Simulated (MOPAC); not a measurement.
# CrS2F2 (SMILES [F][Cr]([F])(=[S])=[S]), step by step

Wanted: a structure relaxation (singlet CrS2F2, PM7), then the harmonic vibrations (singlet CrS2F2, PM7), then energy and one-electron properties (singlet CrS2F2, PM7), then the vertical excitations (singlet CrS2F2, INDO/S(14 orbitals)), then the energy (triplet CrS2F2, PM7), then a structure relaxation (triplet CrS2F2, PM7) of CrF2S2. 

The calculation is run with MOPAC 23.2.5.

6 further runs of the same task are left out: 1 that didn't finish, 5 set aside as unsound or not needed.

## 1. The structure to begin with

CrS2F2: 5 atoms, total charge 0, spin state singlet. SMILES: `[F][Cr]([F])(=[S])=[S]`. All atoms were displaced at random from a relaxed shape. The run starts from this shape.

Bond lengths: Cr1–S2 2.164 Å, Cr1–S3 2.048 Å, Cr1–F4 1.682 Å, Cr1–F5 1.624 Å. Angles: S2–Cr1–S3 100.1°, S2–Cr1–F4 107.5°, S2–Cr1–F5 101.1°, S3–Cr1–F4 105.9°, S3–Cr1–F5 106.3°, F4–Cr1–F5 131.7°.

## 2. A geometry optimisation at PM7 (run 1)

File calc.mop:

```
PRECISE GNORM=0.01 CYCLES=300 SINGLET PM7 AUX(PRECISION=6) THREADS=1
optimise of CrF2S2

Cr -0.143829 1 0.067125 1 -0.233642 1
S 0.043673 1 -0.022612 1 1.920202 1
S 1.831650 1 -0.006145 1 -0.767793 1
F -0.672627 1 1.612815 1 -0.632293 1
F -0.758270 1 -1.401017 1 -0.554976 1
```

Run with:

```sh
mopac calc.mop
```

calc.out, cut to the lines that bear on the results:

```text
MOPAC v23.2.5
PM7 CALCULATION RESULTS
[...]
 *  GNORM      - EXIT WHEN GRADIENT NORM DROPS BELOW 0.010
[...]
           Empirical Formula: Cr S2 F2  =     5 atoms
      MOLECULAR POINT GROUP   :   C1
[...]
 CYCLE:     1 TIME:   0.312 TIME LEFT:  2.00D  GRAD.:   125.148 HEAT: -82.84771
[...]
 CYCLE:    19 TIME:   0.309 TIME LEFT:  2.00D  GRAD.:     0.006 HEAT: -99.13185
[...]
     SCF FIELD WAS ACHIEVED
[...]
          FINAL HEAT OF FORMATION =        -99.13185 KCAL/MOL =    -414.76764 KJ/MOL
          COSMO AREA              =        127.54 SQUARE ANGSTROMS
          COSMO VOLUME            =        121.34 CUBIC ANGSTROMS
          GRADIENT NORM           =          0.00632          =       0.00283 PER ATOM
          IONIZATION POTENTIAL    =          9.177443 EV
          HOMO LUMO ENERGIES (EV) =         -9.177 -2.176
          NO. OF FILLED LEVELS    =         16
          MOLECULAR WEIGHT        =        154.1128         POINT GROUP:  C2v
[...]
              NET ATOMIC CHARGES AND DIPOLE CONTRIBUTIONS
  ATOM NO.   TYPE          CHARGE      No. of ELECS.   s-Pop       p-Pop       d-Pop
    1         Cr           0.661387        5.3386     0.45685     0.03275     4.84901
    2          S           0.142393        5.8576     1.91229     3.89309     0.05223
    3          S           0.142398        5.8576     1.91229     3.89309     0.05223
    4          F          -0.473090        7.4731     1.92763     5.54547
    5          F          -0.473088        7.4731     1.92762     5.54546
 DIPOLE           X         Y         Z       TOTAL
 POINT-CHG.     2.860    -0.118     1.975     3.478
 HYBRID        -1.041     0.043    -0.719     1.266
 SUM            1.819    -0.075     1.257     2.212
[...]
 * JOB ENDED NORMALLY *
[...]
```

Run time: 6 s. Hardware: 1 thread of Intel Xeon 6975P-C (Granite Rapids), shared host.

The path in brief:

| step | energy from the first frame kept (eV) | largest force (eV/Å) |
| --- | --- | --- |
| 0 | 0.0000 | 3.3510 |
| 1 | -0.3608 | 2.4893 |
| 2 | -0.4702 | 1.2955 |
| 3 | -0.5022 | 1.2828 |
| 4 | -0.5674 | 0.7963 |
| 5 | -0.6266 | 0.6412 |
| 6 | -0.6607 | 0.6240 |
| 7 | -0.6982 | 0.3030 |
| 8 | -0.7052 | 0.0826 |
| 9 | -0.7059 | 0.0399 |
| 10 | -0.7061 | 0.0187 |
| 11 | -0.7061 | 0.0111 |
| 12 | -0.7061 | 0.0084 |
| 13 | -0.7061 | 0.0044 |
| 14 | -0.7061 | 0.0013 |
| 15 | -0.7061 | 0.0007 |
| 16 | -0.7061 | 0.0005 |
| 17 | -0.7061 | 0.0003 |
| 18 | -0.7061 | 0.0002 |

After the run. Bond lengths: Cr1–S2 1.979 Å, Cr1–S3 1.979 Å, Cr1–F4 1.704 Å, Cr1–F5 1.704 Å. Angles: S2–Cr1–S3 104.8°, S2–Cr1–F4 98.3°, S2–Cr1–F5 98.3°, S3–Cr1–F4 98.3°, S3–Cr1–F5 98.3°, F4–Cr1–F5 152.7°.

## 3. Vibrational wavenumbers at PM7 (run 2)

File run.mop:

```
PM7 FORCE THERMO(200,400,100) SINGLET AUX(PRECISION=6) THREADS=1
PM7 frequencies

Cr -0.184122 1 0.058336 1 -0.224236 1
S -0.081951 1 0.039100 1 1.752146 1
S 1.699283 1 -0.004460 1 -0.829003 1
F -0.455166 1 1.727201 1 -0.439459 1
F -0.573931 1 -1.583219 1 -0.465545 1
```

Run with:

```sh
mopac run.mop
```

run.out, cut to the lines that bear on the results:

```text
MOPAC v23.2.5
PM7 CALCULATION RESULTS
[...]
           Empirical Formula: Cr S2 F2  =     5 atoms
      MOLECULAR POINT GROUP   :   C2v
[...]
 DIPOLE           X         Y         Z       TOTAL
 POINT-CHG.     2.122     2.756    -0.000     3.478
 HYBRID        -0.772    -1.003     0.000     1.266
 SUM            1.349     1.753    -0.000     2.212
          GRADIENT NORM =   0.00492
[...]
 FREQUENCY           185.04         Cr1 -- F 4         +28.2% ( 43.7%)      0.3%
[...]
 FREQUENCY           243.29         Cr1 -- F 5         +37.3% ( 48.9%)      0.0%
[...]
 FREQUENCY           532.89         Cr1 -- S 2         +35.6% ( 80.9%)     85.6%
[...]
           FORCE CONSTANT IN CARTESIAN COORDINATES (Millidynes/A)
    ATOM   CHEMICAL       X               Y               Z
   NUMBER   SYMBOL  FORCE CONSTANT  FORCE CONSTANT  FORCE CONSTANT
      1      Cr        4.316633        4.115005        7.452490
      2       S        3.712172        0.330197        0.459599
      3       S        0.603356        3.439012        0.459599
      4       F        0.571142        0.601455        3.889550
      5       F        0.571168        0.601484        3.889496
[...]
 * JOB ENDED NORMALLY *
[...]
```

It took 6.3 s on 1 thread of Intel Xeon 6975P-C (Granite Rapids), shared host.

## 4. The charge distribution at PM7 (run 3)

run.mop: that of step 3 with these lines changed.

```diff
@@ -1,3 +1,3 @@
-PM7 FORCE THERMO(200,400,100) SINGLET AUX(PRECISION=6) THREADS=1
-PM7 frequencies
+PM7 1SCF SUPER PI DISP SINGLET AUX(PRECISION=6) T=10M THREADS=1
+CrF2S2 properties
```

Run with:

```sh
mopac run.mop
```

run.out:

```text
MOPAC v23.2.5
PM7 CALCULATION RESULTS

 *  PM7        - The PM7 Hamiltonian to be used
 *  SINGLET    - SPIN STATE DEFINED AS A SINGLET
 *  1SCF       - DO 1 SCF AND THEN STOP
 *  THREADS=1  - MULTI-THREADING NOT USED
 *  AUX        - OUTPUT AUXILIARY INFORMATION
 *  DISP       - PRINT DISPERSION AND HYDROGEN BOND ENERGIES
 *  SUPER      - PRINT SUPERDELOCALIZABILITIES
 *  PI         - BONDS MATRIX, SPLIT INTO SIGMA-PI-DELL COMPONENTS, TO BE PRINTED
PM7 1SCF SUPER PI DISP SINGLET AUX(PRECISION=6) T=10M THREADS=1
 CrF2S2 properties

   ATOM   CHEMICAL          X               Y               Z
  NUMBER   SYMBOL      (ANGSTROMS)     (ANGSTROMS)     (ANGSTROMS)

     1      Cr         -0.18412200  *   0.05833600  *  -0.22423600  *
     2       S         -0.08195100  *   0.03910000  *   1.75214600  *
     3       S          1.69928300  *  -0.00446000  *  -0.82900300  *
     4       F         -0.45516600  *   1.72720100  *  -0.43945900  *
     5       F         -0.57393100  *  -1.58321900  *  -0.46554500  *

          CARTESIAN COORDINATES

    NO.       ATOM           X           Y           Z

     1        Cr         -0.1841      0.0583     -0.2242
     2         S         -0.0820      0.0391      1.7521
     3         S          1.6993     -0.0045     -0.8290
     4         F         -0.4552      1.7272     -0.4395
     5         F         -0.5739     -1.5832     -0.4655

           Empirical Formula: Cr S2 F2  =     5 atoms

      MOLECULAR POINT GROUP   :   C2v

 SINGLET STATE CALCULATION

      RHF CALCULATION, NO. OF DOUBLY OCCUPIED LEVELS = 16

 ALL CONVERGERS ARE NOW FORCED ON
 SHIFT=10, PULAY ON, CAMP-KING ON
 AND ITERATION COUNTER RESET

 -------------------------------------------------------------------------------
 PM7 1SCF SUPER PI DISP SINGLET AUX(PRECISION=6) T=10M THREADS=1
 CrF2S2 properties

     1SCF WAS SPECIFIED, SO BFGS WAS NOT USED
     SCF FIELD WAS ACHIEVED

                              PM7 CALCULATION

          FINAL HEAT OF FORMATION =        -99.13184 KCAL/MOL =    -414.76763 KJ/MOL

          TOTAL ENERGY            =     -35872.24491 KCAL/MOL = ELECTRONIC ENERGY + CORE-CORE REPULSION
          ENERGY OF ATOMS         =      35773.26174 KCAL/MOL
                              SUM =        -98.98317 KCAL/MOL
          DISPERSION ENERGY       =         -0.14868 KCAL/MOL
                              SUM =        -99.13184 KCAL/MOL = FINAL HEAT OF FORMATION

          TOTAL ENERGY            =      -1555.56777 EV
          ELECTRONIC ENERGY       =      -3723.62284 EV
          CORE-CORE REPULSION     =       2168.05507 EV
          COSMO AREA              =        127.54 SQUARE ANGSTROMS
          COSMO VOLUME            =        121.34 CUBIC ANGSTROMS

          IONIZATION POTENTIAL    =          9.177309 EV
          HOMO LUMO ENERGIES (EV) =         -9.177 -2.176
          NO. OF FILLED LEVELS    =         16
          MOLECULAR WEIGHT        =        154.1128         POINT GROUP:  C2v

          MOLECULAR DIMENSIONS (Angstroms)

            Atom       Atom       Distance
            F     5    F     4     3.31265
            S     2    S     3     3.13640
            S     3    F     4     1.60917

          SCF CALCULATIONS        =          1

          WALL-CLOCK TIME         =      0.312 SECONDS
          COMPUTATION TIME        =      0.312 SECONDS

   ATOM   CHEMICAL          X               Y               Z
  NUMBER   SYMBOL      (ANGSTROMS)     (ANGSTROMS)     (ANGSTROMS)

     1      Cr         -0.18412200  *   0.05833600  *  -0.22423600  *
     2       S         -0.08195100  *   0.03910000  *   1.75214600  *
     3       S          1.69928300  *  -0.00446000  *  -0.82900300  *
     4       F         -0.45516600  *   1.72720100  *  -0.43945900  *
     5       F         -0.57393100  *  -1.58321900  *  -0.46554500  *

                             CARTESIAN COORDINATES

   1   Cr       -0.184122000     0.058336000    -0.224236000
   2    S       -0.081951000     0.039100000     1.752146000
   3    S        1.699283000    -0.004460000    -0.829003000
   4    F       -0.455166000     1.727201000    -0.439459000
   5    F       -0.573931000    -1.583219000    -0.465545000

           Empirical Formula: Cr S2 F2  =     5 atoms

      MOLECULAR POINT GROUP   :   C2v

                  EIGENVALUES
 -40.97449 -39.16650 -25.71047 -25.29944 -18.90305 -18.08804 -17.38962 -16.25010
 -15.35896 -15.00325 -14.43610 -12.02223 -11.79513 -11.02681 -10.67049  -9.17731
  -2.17634  -1.81889  -1.30463  -1.21123  -0.50020  -0.30343  -0.29244  -0.29055
  -0.22868  -0.17281   0.17968   0.28354   0.38392   0.57307   1.77481   5.99193
  69.68290  69.91591  70.62864

           SUPERDELOCALIZABILITIES

 Mulliken electronegativity:        5.676823
 Parr & Pople absolute hardness:    3.500487
 Schuurmann MO shift alpha:        -5.676823

 Ehomo:                            -9.177309
 Elumo:                            -2.176336

  a   n        Dn(r)        De(r)   q(r) - Z(r)

 Cr   1    -1.202897    -0.579717    -5.338625
  S   2    -1.482069    -1.397755   -10.654379
  S   3    -2.197183    -0.975120    -6.728459
  F   4    -1.267938    -0.214990    -1.273320
  F   5    -0.874764    -0.394605    -3.332894

 Total:    -7.024852    -3.562187

  a   n        piS(r)

 Cr   1    -0.350423
  S   2    -0.288502
  S   3    -0.281926
  F   4    -0.056536
  F   5    -0.056513

 Total:    -1.033900

  a   n       homo-1         homo         lumo       lumo+1

 Cr   1    10.865952     0.319999    27.968582    21.798150
  S   2    45.193230    49.840680    54.114704    51.139637
  S   3    41.911939    49.597471    35.528441    38.686256
  F   4     0.002547     6.313091     9.392902    32.718046
  F   5     0.326275    21.869979     2.311188    15.798205

              NET ATOMIC CHARGES AND DIPOLE CONTRIBUTIONS

  ATOM NO.   TYPE          CHARGE      No. of ELECS.   s-Pop       p-Pop       d-Pop
    1         Cr           0.661356        5.3386     0.45687     0.03275     4.84902
    2          S           0.142404        5.8576     1.91228     3.89309     0.05223
    3          S           0.142413        5.8576     1.91228     3.89308     0.05223
    4          F          -0.473088        7.4731     1.92763     5.54546
    5          F          -0.473086        7.4731     1.92763     5.54546
 DIPOLE           X         Y         Z       TOTAL
 POINT-CHG.     2.860    -0.118     1.976     3.478
 HYBRID        -1.041     0.043    -0.719     1.266
 SUM            1.819    -0.075     1.256     2.212

          ATOMIC ORBITAL ELECTRON POPULATIONS

     Atom    s        px        py        pz      x^2-y^2     xz        z^2       yz        xy
    1 Cr   0.45687   0.00811   0.01638   0.00826   0.71159   1.22368   1.11824   0.92318   0.87233
    2  S   1.91228   1.29605   1.35980   1.23724   0.00140   0.01323   0.02145   0.01467   0.00148
    3  S   1.91228   1.40443   1.35985   1.12879   0.00920   0.02158   0.00529   0.00373   0.01244
    4  F   1.92763   1.84713   1.83741   1.86092
    5  F   1.92763   1.84793   1.83649   1.86105

          SIGMA-PI BOND-ORDER MATRIX

                 S-SIGMA    P-SIGMA      P-PI     D-SIGMA      D-PI      D-DELL
                 Cr  1      Cr  1      Cr  1      Cr  1      Cr  1      Cr  1
------------------------------------------------------------------------------
 S-SIGMA Cr  1   0.692763
 P-SIGMA Cr  1   0.000000   0.045334
   P-PI  Cr  1   0.000000   0.000000   0.016064
 D-SIGMA Cr  1   0.000000   0.000000   0.000000   0.000000
   D-PI  Cr  1   0.000000   0.000000   0.000000   0.000000   0.000000
  D-DELL Cr  1   0.000000   0.000000   0.000000   0.000000   0.000000   0.000000
 S-SIGMA  S  2   0.021935   0.006636   0.000001   0.000000   0.000000   0.000000
 P-SIGMA  S  2   0.251449   0.001299   0.000051   0.000000   0.000000   0.000000
   P-PI   S  2   0.000670   0.000052   0.003468   0.000000   0.000000   0.000000
 D-SIGMA  S  2   0.000000   0.000000   0.000000   0.000000   0.000000   0.000000
   D-PI   S  2   0.000000   0.000000   0.000000   0.000000   0.000000   0.000000
  D-DELL  S  2   0.000000   0.000000   0.000000   0.000000   0.000000   0.000000
 S-SIGMA  S  3   0.021934   0.006636   0.000001   0.000000   0.000000   0.000000
 P-SIGMA  S  3   0.251446   0.001299   0.000051   0.000000   0.000000   0.000000
   P-PI   S  3   0.000670   0.000052   0.003468   0.000000   0.000000   0.000000
 D-SIGMA  S  3   0.000000   0.000000   0.000000   0.000000   0.000000   0.000000
   D-PI   S  3   0.000000   0.000000   0.000000   0.000000   0.000000   0.000000
  D-DELL  S  3   0.000000   0.000000   0.000000   0.000000   0.000000   0.000000
 S-SIGMA  F  4   0.003869   0.011759   0.000009   0.000000   0.000000   0.000000
 P-SIGMA  F  4   0.068438   0.002913   0.000003   0.000000   0.000000   0.000000
   P-PI   F  4   0.000022   0.000007   0.004500   0.000000   0.000000   0.000000
 S-SIGMA  F  5   0.003869   0.011759   0.000009   0.000000   0.000000   0.000000
 P-SIGMA  F  5   0.068438   0.002913   0.000003   0.000000   0.000000   0.000000
   P-PI   F  5   0.000022   0.000007   0.004500   0.000000   0.000000   0.000000

                 S-SIGMA    P-SIGMA      P-PI     D-SIGMA      D-PI      D-DELL
                  S  2       S  2       S  2       S  2       S  2       S  2
------------------------------------------------------------------------------
 S-SIGMA  S  2   0.050113
 P-SIGMA  S  2   0.000000   0.451377
   P-PI   S  2   0.000000   0.000000   0.474155
 D-SIGMA  S  2   0.000000   0.000000   0.000000   0.000000
   D-PI   S  2   0.000000   0.000000   0.000000   0.000000   0.000000
  D-DELL  S  2   0.000000   0.000000   0.000000   0.000000   0.000000   0.000000
 S-SIGMA  S  3   0.000043   0.014595   0.003000   0.000000   0.000000   0.000000
 P-SIGMA  S  3   0.014596   0.064698   0.085716   0.000000   0.000000   0.000000
   P-PI   S  3   0.003000   0.085713   0.215752   0.000000   0.000000   0.000000
 D-SIGMA  S  3   0.000000   0.000000   0.000000   0.000000   0.000000   0.000000
   D-PI   S  3   0.000000   0.000000   0.000000   0.000000   0.000000   0.000000
  D-DELL  S  3   0.000000   0.000000   0.000000   0.000000   0.000000   0.000000
 S-SIGMA  F  4   0.000832   0.003129   0.000260   0.000000   0.000000   0.000000
 P-SIGMA  F  4   0.001094   0.002495   0.021289   0.000000   0.000000   0.000000
   P-PI   F  4   0.000025   0.011162   0.061198   0.000000   0.000000   0.000000
 S-SIGMA  F  5   0.000832   0.003129   0.000260   0.000000   0.000000   0.000000
 P-SIGMA  F  5   0.001094   0.002495   0.021289   0.000000   0.000000   0.000000
   P-PI   F  5   0.000025   0.011161   0.061199   0.000000   0.000000   0.000000

                 S-SIGMA    P-SIGMA      P-PI     D-SIGMA      D-PI      D-DELL
                  S  3       S  3       S  3       S  3       S  3       S  3
------------------------------------------------------------------------------
 S-SIGMA  S  3   0.050113
 P-SIGMA  S  3   0.000000   0.451380
   P-PI   S  3   0.000000   0.000000   0.474152
 D-SIGMA  S  3   0.000000   0.000000   0.000000   0.000000
   D-PI   S  3   0.000000   0.000000   0.000000   0.000000   0.000000
  D-DELL  S  3   0.000000   0.000000   0.000000   0.000000   0.000000   0.000000
 S-SIGMA  F  4   0.000832   0.003129   0.000260   0.000000   0.000000   0.000000
 P-SIGMA  F  4   0.001094   0.002496   0.021290   0.000000   0.000000   0.000000
   P-PI   F  4   0.000025   0.011163   0.061198   0.000000   0.000000   0.000000
 S-SIGMA  F  5   0.000832   0.003129   0.000260   0.000000   0.000000   0.000000
 P-SIGMA  F  5   0.001094   0.002496   0.021290   0.000000   0.000000   0.000000
   P-PI   F  5   0.000025   0.011162   0.061199   0.000000   0.000000   0.000000

                 S-SIGMA    P-SIGMA      P-PI     S-SIGMA    P-SIGMA      P-PI
                  F  4       F  4       F  4       F  5       F  5       F  5
------------------------------------------------------------------------------
 S-SIGMA  F  4   0.035086
 P-SIGMA  F  4   0.000000   0.144766
   P-PI   F  4   0.000000   0.000000   0.186369
 S-SIGMA  F  5   0.001803   0.002109   0.007095   0.035086
 P-SIGMA  F  5   0.002109   0.003144   0.018400   0.000000   0.144766
   P-PI   F  5   0.007095   0.018400   0.011575   0.000000   0.000000   0.186370

 *                    *
 * JOB ENDED NORMALLY *
 *                    *

 TOTAL JOB TIME:             0.32 SECONDS

 == MOPAC DONE ==
```

Wall time 0.34 s (1 thread of Intel Xeon 6975P-C (Granite Rapids), shared host).

Atomic charges (e):

| atom | program's own |
| --- | --- |
| Cr1 | +0.661 |
| S2 | +0.142 |
| S3 | +0.142 |
| F4 | -0.473 |
| F5 | -0.473 |

(Continued in part 2 of 3.)
